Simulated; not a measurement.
# GdNi (CrB type): zero-pressure volume and bulk modulus with LDA, part 3 of 4

Aim: take the cell of GdNi (CrB type) to zero pressure with LDA with U = 6 eV on Gd 4f, then fit an equation of state.

DFT LDA with U = 6 eV on Gd 4f, scalar-relativistic, plane waves, PAW. The steps go on from the part before.

## (4) Stepping to 18.916 Å³/atom

File input.yaml:

```yaml
crystal:
  lattice:
    - [1.8386548559, -5.0346436972, 0.0]
    - [1.8386548559, 5.0346436972, 0.0]
    - [0.0, 0.0, 4.0868351699]
  atoms:
    - { symbol: Gd, position: [0.8615258343, 0.1384741657, 0.25], spin: 7.8 }
    - { symbol: Gd, position: [0.1384741657, 0.8615258343, 0.75], spin: 7.8 }
    - { symbol: Ni, position: [0.5698724781, 0.4301275219, 0.25], spin: -0.1 }
    - { symbol: Ni, position: [0.4301275219, 0.5698724781, 0.75], spin: -0.1 }
basis:
  ecutwfc: 420
  ecutrho_ratio: 4
kpoints:
  mp_grid: { grid: [8, 8, 8] }
hamiltonian:
  xc: lda
  hubbard:
    sites:
      - { species: Gd, l: f, u_eff: 6.0, starting_ns: start.occupation_matrices }
    ns_hold: { iters: 6 }
scf:
  occupations: { method: gaussian, width: 0.05 }
  lower_state_search: "off"
output:
  forces: true
  stress: true
  eigenvalues: true
  populations: true
magnetization:
  spin_polarized: true
relax:
  f_tol: 0.04
  max_steps: 40
  cell: { stress_tol: 0.4, fix: [volume] }
```

The open shells start from the occupation matrices of the run at the neighbouring geometry (file start.occupation_matrices).

On the command line:

```bash
dft run input.yaml --threads 4 --pin off --max-ram 6144MiB --backend cpu --events-out ev --progress --plain --runs-dir out
```

The log of the run:

```text
Warning: RAYON_NUM_THREADS=4 ignored (pool sized by the plan → 4); use --threads N
Gd: projections on atomic orbitals take those of the free atom [Kr 4d10] 4f7 5s2 5p6 5d1 6s2, of charge +0.00 (hamiltonian.pseudopotentials.projection_atoms); the dataset's partial waves leave at most 2.5e-4 of an orbital's norm unspanned inside its sphere
Ni: projections on atomic orbitals take those of the free atom [Ne] 3s2 3p6 3d8 4s2, of charge +0.00 (hamiltonian.pseudopotentials.projection_atoms); the dataset's partial waves leave at most 1.6e-6 of an orbital's norm unspanned inside its sphere
hamiltonian.hubbard.sites[].starting_ns: atoms 0, 1 take their starting occupation matrices from start.occupation_matrices, whose run converged (SHA-256 )
Engine: dft, x86_64-unknown-linux-gnu
Pseudopotentials: kind: paw
Pseudopotential: Gd, paw, valence charge 18, recommended cutoff 420 eV (normal), Gd.paw
Pseudopotential: Ni, paw, valence charge 18, recommended cutoff 420 eV (normal), Ni.paw
Functional definition: SPW92
  exchange = slater_x
  correlation = pw_c
Crystal: 4 atoms, lattice volume = 75.663 Å³
Basis set: ecut = 420 eV, 1467 PW (Γ)
Bands: 53, of which v1, the nominal top of the filled ones, is band 36 counted from 1 (35 counted from 0)
Symmetry: 8 space group operations
Space group: Cmcm (ITA 63), of the structure as read, at distance tolerance 4.2e-5 Å
Magnetic group: BNS 63.457 (UNI 555), of the structure as read, at distance tolerance 4.2e-5 Å
k-points: 105 of 512
Non-local potential: Gd, projectors of the file, l = 0: 3, l = 1: 2, l = 2: 2, l = 3: 3
Non-local potential: Ni, projectors of the file, l = 0: 3, l = 1: 2, l = 2: 3, l = 3: 1
PAW form: soft (Blöchl's): semilocal exchange-correlation on the pseudo side does not see the compensation charge
PAW frozen core: Gd, regenerated for the run's functional, and the local potential with it (the file was generated under x = pbe(κ = 0.804, μ = 0.2195149727645171), c = pbe(β = 0.06672455060314922))
PAW frozen core: Ni, regenerated for the run's functional, and the local potential with it (the file was generated under x = pbe(κ = 0.804, μ = 0.2195149727645171), c = pbe(β = 0.06672455060314922))
PAW one-centre angular grid: Gd, 590 points (default); XC on 64 Gauss nodes
PAW one-centre angular grid: Ni, 590 points (default); XC on 64 Gauss nodes
Initial density: superposition of atomic densities (chi_scale 0.1, normalization cell)
Starting moments: Σ|m| = 15.8 μB on 4 of 4 sites
Initial wavefunctions: pseudopotential atomic-orbital guess
Functional: x = slater, c = lda
SCF iter   1: F=—  HF=-29801.055662 eV  |F-HF|=—  |Δ(HF+E_count)|=         —  Δρ=2.68e-1 (↑2.13e-1 ↓2.68e-1)  dr2=2.85e1  dr2_m=3.54e1  M=15.223 μB ∫|m|=15.508 μB  β_m=0.30  ethr=3.10e-3  ⟨swp⟩=6.0  Hψ=36666  notcnv=0  defer=9
preconditioner: auto → Kerker (q_TF=auto, 2.706 Å⁻¹)  [metal: Δε(μ)=0.020 eV  Ē_g=11.862 eV  σ=0.050 eV  W_gap=0.22  n_scr=26 (ndim 8)  ℏωp=30.8 eV  f_vac=0.000  D(μ)=1.74/eV (n_scr^D=12)]
spin=Collinear: Kerker preconditioning applied to the charge; magnetization (m = ρ↑ − ρ↓) channel mixes plain (no charge-response kernel on spin).
SCF iter   2: F=—  HF=-29800.538653 eV  |F-HF|=—  |Δ(HF+E_count)|=   5.17e-1  Δρ=1.83e-1 (↑1.57e-1 ↓1.83e-1)  dr2=3.48e0  dr2_m=1.92e1  M=15.068 μB ∫|m|=15.710 μB  β_m=0.30  ethr=3.10e-3  ⟨swp⟩=3.3  Hψ=25452  notcnv=0  defer=869
SCF iter   3: F=—  HF=-29801.247294 eV  |F-HF|=—  |Δ(HF+E_count)|=   7.09e-1  Δρ=1.31e-1 (↑1.11e-1 ↓1.31e-1)  dr2=4.59e0  dr2_m=9.80e0  M=14.958 μB ∫|m|=15.438 μB  β_m=1.00  ethr=3.10e-3  ⟨swp⟩=2.9  Hψ=19983  notcnv=0  defer=831
SCF iter   4: F=—  HF=-29799.419579 eV  |F-HF|=—  |Δ(HF+E_count)|=    1.83e0  Δρ=2.81e-2 (↑2.81e-2 ↓2.69e-2)  dr2=1.28e0  dr2_m=3.90e-2  M=14.755 μB ∫|m|=15.274 μB  β_m=1.00  ethr=3.10e-3  ⟨swp⟩=3.1  Hψ=22790  notcnv=0  defer=843
SCF iter   5: F=—  HF=-29800.416960 eV  |F-HF|=—  |Δ(HF+E_count)|=   9.97e-1  Δρ=5.43e-3 (↑3.38e-3 ↓5.43e-3)  dr2=3.92e-2  dr2_m=2.60e-3  M=14.671 μB ∫|m|=15.113 μB  β_m=0.30  ethr=1.78e-3  ⟨swp⟩=3.1  Hψ=18992  notcnv=0  defer=860
SCF iter   6: F=—  HF=-29801.117844 eV  |F-HF|=—  |Δ(HF+E_count)|=   7.01e-1  Δρ=1.39e-2 (↑1.21e-2 ↓1.39e-2)  dr2=5.33e-1  dr2_m=1.38e-3  M=14.669 μB ∫|m|=15.129 μB  β_m=1.00  ethr=5.44e-5  ⟨swp⟩=3.2  Hψ=24043  notcnv=0  defer=860
SCF iter   7: F=—  HF=-29801.371988 eV  |F-HF|=—  |Δ(HF+E_count)|=   2.54e-1  Δρ=4.50e-3 (↑4.50e-3 ↓2.30e-3)  dr2=1.92e-2  dr2_m=9.49e-4  M=14.621 μB ∫|m|=15.035 μB  β_m=0.30  ethr=5.44e-5  ⟨swp⟩=2.1  Hψ=19951  notcnv=0  defer=877
Mixer restart at iter 7: flushing history
SCF iter   8: F=—  HF=-29801.527534 eV  |F-HF|=—  |Δ(HF+E_count)|=         —  Δρ=6.14e-3 (↑6.14e-3 ↓3.98e-3)  dr2=5.66e-2  dr2_m=9.35e-4  M=14.611 μB ∫|m|=15.013 μB  β_m=0.30  ethr=2.67e-5  ⟨swp⟩=2.0  Hψ=16743  notcnv=0  defer=877
Mixer restart at iter 8: flushing history
spin-set hold released at iteration 8 (site moments contracting): the magnetisation degrees of freedom join the quasi-Newton model from the next iteration; the mixer history was flushed
SCF iter   9: F=—  HF=-29801.607623 eV  |F-HF|=—  |Δ(HF+E_count)|=   8.01e-2  Δρ=1.42e-3 (↑7.68e-4 ↓1.42e-3)  dr2=1.18e-3  dr2_m=4.48e-4  M=14.611 μB ∫|m|=15.015 μB  β_m=0.59  ethr=2.67e-5  ⟨swp⟩=2.0  Hψ=17730  notcnv=0  defer=877
SCF iter  10: F=—  HF=-29801.787036 eV  |F-HF|=—  |Δ(HF+E_count)|=   1.79e-1  Δρ=2.45e-2 (↑2.45e-2 ↓2.15e-2)  dr2=1.18e0  dr2_m=1.87e-3  M=14.581 μB ∫|m|=14.927 μB  β_m=0.59  ethr=1.63e-6  ⟨swp⟩=4.3  Hψ=32811  notcnv=0  defer=877
SCF iter  11: F=—  HF=-29801.685566 eV  |F-HF|=—  |Δ(HF+E_count)|=   1.01e-1  Δρ=8.29e-4 (↑8.29e-4 ↓2.29e-4)  dr2=4.62e-4  dr2_m=1.55e-4  M=14.594 μB ∫|m|=14.977 μB  β_m=0.63  ethr=1.63e-6  ⟨swp⟩=3.4  Hψ=31527  notcnv=0  defer=876
SCF iter  12: F=—  HF=-29801.685586 eV  |F-HF|=—  |Δ(HF+E_count)|=   2.02e-5  Δρ=2.26e-4 (↑2.26e-4 ↓1.83e-4)  dr2=1.93e-5  dr2_m=2.41e-5  M=14.594 μB ∫|m|=14.975 μB  β_m=0.71  ethr=6.41e-7  ⟨swp⟩=2.0  Hψ=17573  notcnv=0  defer=876
SCF iter  13: F=—  HF=-29801.685638 eV  |F-HF|=—  |Δ(HF+E_count)|=   5.18e-5  Δρ=4.79e-4 (↑3.82e-4 ↓4.79e-4)  dr2=4.12e-4  dr2_m=1.90e-6  M=14.594 μB ∫|m|=14.973 μB  β_m=0.71  ethr=2.68e-8  ⟨swp⟩=2.0  Hψ=17829  notcnv=0  defer=876
SCF iter  14: F=—  HF=-29801.685607 eV  |F-HF|=—  |Δ(HF+E_count)|=   3.02e-5  Δρ=1.01e-4 (↑4.32e-5 ↓1.01e-4)  dr2=1.17e-5  dr2_m=6.76e-7  M=14.594 μB ∫|m|=14.971 μB  β_m=0.72  ethr=2.68e-8  ⟨swp⟩=2.0  Hψ=16583  notcnv=0  defer=876
SCF iter  15: F=—  HF=-29801.685607 eV  |F-HF|=—  |Δ(HF+E_count)|=   9.17e-8  Δρ=7.77e-5 (↑7.77e-5 ↓3.73e-5)  dr2=8.01e-6  dr2_m=2.90e-7  M=14.593 μB ∫|m|=14.970 μB  β_m=0.86  ethr=1.63e-8  ⟨swp⟩=2.1  Hψ=12952  notcnv=0  defer=876
SCF iter  16: F=—  HF=-29801.685607 eV  |F-HF|=—  |Δ(HF+E_count)|=   3.83e-7  Δρ=1.51e-5 (↑1.51e-5 ↓3.98e-6)  dr2=6.89e-8  dr2_m=5.07e-8  M=14.593 μB ∫|m|=14.970 μB  β_m=0.80  ethr=1.39e-10  ⟨swp⟩=12.3  Hψ=56093  notcnv=0
SCF iter  17: F=-29801.685607 eV  HF=-29801.685607 eV  |F-HF|=1.54e-8  |Δ(HF+E_count)|=   9.94e-9  Δρ=5.27e-6 (↑1.87e-6 ↓5.27e-6)  dr2=1.88e-8  dr2_m=7.24e-9  M=14.593 μB ∫|m|=14.970 μB  ethr=9.57e-11  ⟨swp⟩=4.4  Hψ=34714  notcnv=0
SCF 1 converged in 17 iterations: F = -29801.685607 eV  dr2 = 1.88e-8
relax step   1: F+E_penalty+E_count = -29801.68560687 eV  Δ(F+E_penalty+E_count) = +0.000e0 eV  max|allowed force component| = 1.459e-1 eV/Å  Δτ_max = 0.0000 Å  P = +0.448 GPa  Ω = 75.663 Å³  fix = [volume]  reactions: volume +0.448 GPa  (17 SCF iters, dr2 threshold 1.00e-7 eV, accepted)
[... 19 lines left out ...]
relax step   2: F+E_penalty+E_count = -29801.67070538 eV  Δ(F+E_penalty+E_count) = +1.490e-2 eV  max|allowed force component| = 4.138e-1 eV/Å  Δτ_max = 0.0554 Å  P = -0.327 GPa  Ω = 75.663 Å³  energy of the carried Pulay correction = -5.602e-18 eV  fix = [volume]  (11 SCF iters, dr2 threshold 4.00e-7 eV, rejected (line search))
[... 19 lines left out ...]
relax step   3: F+E_penalty+E_count = -29801.68965206 eV  Δ(F+E_penalty+E_count) = -4.045e-3 eV  max|allowed force component| = 5.794e-2 eV/Å  Δτ_max = 0.0147 Å  P = +0.133 GPa  Ω = 75.663 Å³  energy of the carried Pulay correction = +2.241e-17 eV  fix = [volume]  reactions: volume +0.133 GPa  (13 SCF iters, accepted)
[... 12 lines left out ...]
relax step   4: F+E_penalty+E_count = -29801.69155314 eV  Δ(F+E_penalty+E_count) = -1.901e-3 eV  max|allowed force component| = 1.039e-2 eV/Å  Δτ_max = 0.0107 Å  P = +0.019 GPa  Ω = 75.663 Å³  fix = [volume]  reactions: volume +0.019 GPa  (7 SCF iters, dr2 threshold 2.10e-7 eV, accepted)
[... 16 lines left out ...]
relax step   5: F+E_penalty+E_count = -29801.69158186 eV  Δ(F+E_penalty+E_count) = -2.872e-5 eV  max|allowed force component| = 1.037e-2 eV/Å  Δτ_max = 0.0000 Å  P = +0.019 GPa  Ω = 75.663 Å³  fix = [volume]  reactions: volume +0.019 GPa  stress off target by 2.22e-1 GPa on what of the cell is left free  SCF on the basis re-selected at this cell (its energy is not comparable with the rows above)  (10 SCF iters)
basis re-selected at this cell: Δ(F+E_penalty+E_count) = -2.872e-5 eV, ΔP = +0.000 GPa vs the last step (what re-selecting the basis moved, of the pressure what is left beyond the Pulay correction that the steps carried, after the strain that the cell walked since its last selection, with what the two solves' SCF thresholds leave and, on support functions, any second-order correction that the steps lacked; it is no measure of the basis error at this ecutwfc). This SCF's stress stands 2.22e-1 GPa from its target on what of the cell is left free (relax.cell.stress_tol is 4.00e-1 GPa) and its largest allowed force component is 1.04e-2 eV/Å (relax.f_tol is 4.00e-2 eV/Å): within both
SCF converged after 10 iterations
Magnetization: 14.5653 μB (43.2827 up, 28.7173 down)
Absolute magnetization: 14.9523 μB (∫|ρ↑−ρ↓|, with the PAW one-centre terms)
Spin contamination: 0.0527 ħ² per cell (⟨S²⟩ above its minimum at these occupations)
Per-site moments (μB) at R_I (Å): [(7.07934278586311, 1.154116739316083), (7.07934278586311, 1.154116739316083), (-0.08355164651717895, 1.0350639445154428), (-0.08355164651717771, 1.0350639445154428)]
Free energy (F): -29801.691582 eV
Harris-Foulkes:  -29801.691582 eV  (|F-HF|=6.55e-11)
Internal energy: -29801.688193 eV  (E = F + TS)
E sigma→0 (E₀):  -29801.689887 eV
Entropy (-TS):   -0.003389 eV (-0.847 meV/atom)
Fermi energy:    15.855546 eV
--- Per-component energies (eV) ---
  E_band       = -612.946306
  E_kinetic    = 1389.386966
  E_local      = -12084.871204  (includes V_loc(G=0)·N_el)
  E_nonlocal   = 1865.052847
  E_hartree    = 5132.039310
  E_xc         = -636.598908
  E_vxc        = -730.109305  (∫ρ·V_xc dr)
  E_hubbard    = 0.191234  (on-site DFT+U / exact-exchange correction)
  E_vhub       = -41.752881  (the Hubbard potential's part of the band-sum identity)
  E_paw        = -15619.617736  (= ΣΔE_a)
  E_vpaw       = -1274.734765  (= ΣTr[D̂ρ^β])
  E_aug_tail   = 0.000880  (compensation charges beyond the density's cutoff)
  E_ewald      = -9850.697889
  E_core_change = 3.426307  (= ΣΔE_core)
  E_smearing   = -0.003389  (= −TS)
  E_closure    = 0.000000  (closes the sum)
  Σ components = -29801.691582   (vs F -29801.691582, Δ=0.00e0)
--- Specified on-site occupations, and those of the state reported ---
  electrons in the specified blocks: 14.0423 specified, 14.0451 found
  site 1 (l=f) ↓: largest change of an orbital's occupation 0.0005; electrons 0.0252 specified, 0.0273 found; spectral distance 0.0008
  site 0 (l=f) ↓: largest change of an orbital's occupation 0.0005; electrons 0.0252 specified, 0.0273 found; spectral distance 0.0008
  site 1 (l=f) ↑: largest change of an orbital's occupation 0.0001; electrons 6.9959 specified, 6.9953 found; spectral distance 0.0002
  site 0 (l=f) ↑: largest change of an orbital's occupation 0.0001; electrons 6.9959 specified, 6.9953 found; spectral distance 0.0002
--- Forces (eV/Å), atoms counted from 1 ---
  atom   1  Gd     0.00000000    -0.00536984     0.00000000
  atom   2  Gd     0.00000000     0.00536984     0.00000000
  atom   3  Ni    -0.00000000    -0.01036747    -0.00000000
  atom   4  Ni     0.00000000     0.01036747     0.00000000
  max |Σ_I F_I| component: 1.73e-18 eV/Å
--- Stress (GPa, compression-positive) ---
       -0.040317      -0.000000       0.000000
       -0.000000      -0.143822      -0.000000
        0.000000      -0.000000       0.240976
  P = ⅓ Tr σ = 0.0189 GPa (0.189 kbar)
--- Band table (eV; the first three rows and the last of 210) ---
  k-point 0 ↑: bands = ["-86.3100", "-86.2992", "-47.1791", "-47.1717", "-47.1427", "-47.1332", "-47.1226", "-47.1078", "-29.0339", "-28.9435", "-6.8136", "-6.5988", "-6.3390", "-6.2163", "-6.1975", "-6.1776", "8.1975", "8.2090", "8.2160", "8.2226", "8.2321", "8.2385", "8.2540", "8.2652", "8.2772", "8.2856", "8.2900", "8.2947", "8.3031", "8.3105", "9.2492", "12.1654", "12.6997", "12.9494", "13.0279", "13.3817", "13.9141", "14.2898", "14.4233", "14.4411", "14.4850", "14.6583", "16.6678", "16.7353", "17.0934", "17.6725", "17.9441", "18.1809", "19.2640", "19.5542", "20.5962", "20.9635", "21.3955"]
[... 3 lines left out ...]
Occupation matrices written to <dir>
--- Relaxed structure (4 steps of the walk, 3 accepted, 1 SCFs on fresh bases) ---
  F+E_penalty+E_count = -29801.69158186 eV   max|allowed force component| = 1.037e-2 eV/Å   (the final SCF, on the basis selected at the relaxed cell)
  cell:  # Å, volume = 75.6634 Å³
    - [1.8339018978604342, -5.002458785519226, -7.284673686242726e-19]
    - [1.8339018978604342, 5.002458785519226, 7.284673686242726e-19]
    - [9.947706760911448e-85, 5.91328054430923e-19, 4.123789199571604]
  atoms:
    - { symbol: Gd, position: [0.860267668158772, 0.13973233184122796, 0.25] }
    - { symbol: Gd, position: [0.13973233184122796, 0.860267668158772, 0.75] }
    - { symbol: Ni, position: [0.571464957596099, 0.42853504240390095, 0.25] }
    - { symbol: Ni, position: [0.42853504240390095, 0.571464957596099, 0.75] }
--- Löwdin populations: 4 sites ---
  site symbol       q [e]    m [muB]
     0     Gd     18.1230     7.3656
     1     Gd     18.1230     7.3656
     2     Ni     17.7285    -0.1001
     3     Ni     17.7285    -0.1001
  spilling = 0.004125 (of n_electrons = 72.000000)
```

Wall time 72 s (4 threads of AMD EPYC 7R43 (Zen 3), shared host); peak memory 1.2 GiB.

Step by step:

```
step  energy from step 1 (meV/atom)  largest force component (eV/Å)  pressure (GPa)  volume (Å³/atom)
   1                            0.0                           0.146            0.45            18.916
   2                            3.7                           0.414           -0.33            18.916
   3                           -1.0                           0.058            0.13            18.916
   4                           -1.5                           0.010            0.02            18.916
   5                           -1.5                           0.010            0.02            18.916
```

Step 1 is the start. Step 2 was tried and not accepted. Step 5 repeats the geometry before it on a plane-wave basis chosen anew for the final cell, which leaves the energy as it was.

Result: volume 18.916 Å³/atom, pressure 0.02 GPa, a metal on this mesh, moments in the atoms' spheres Gd 7.08; Ni -0.08 μB.

(Continued in part 4 of 4.)
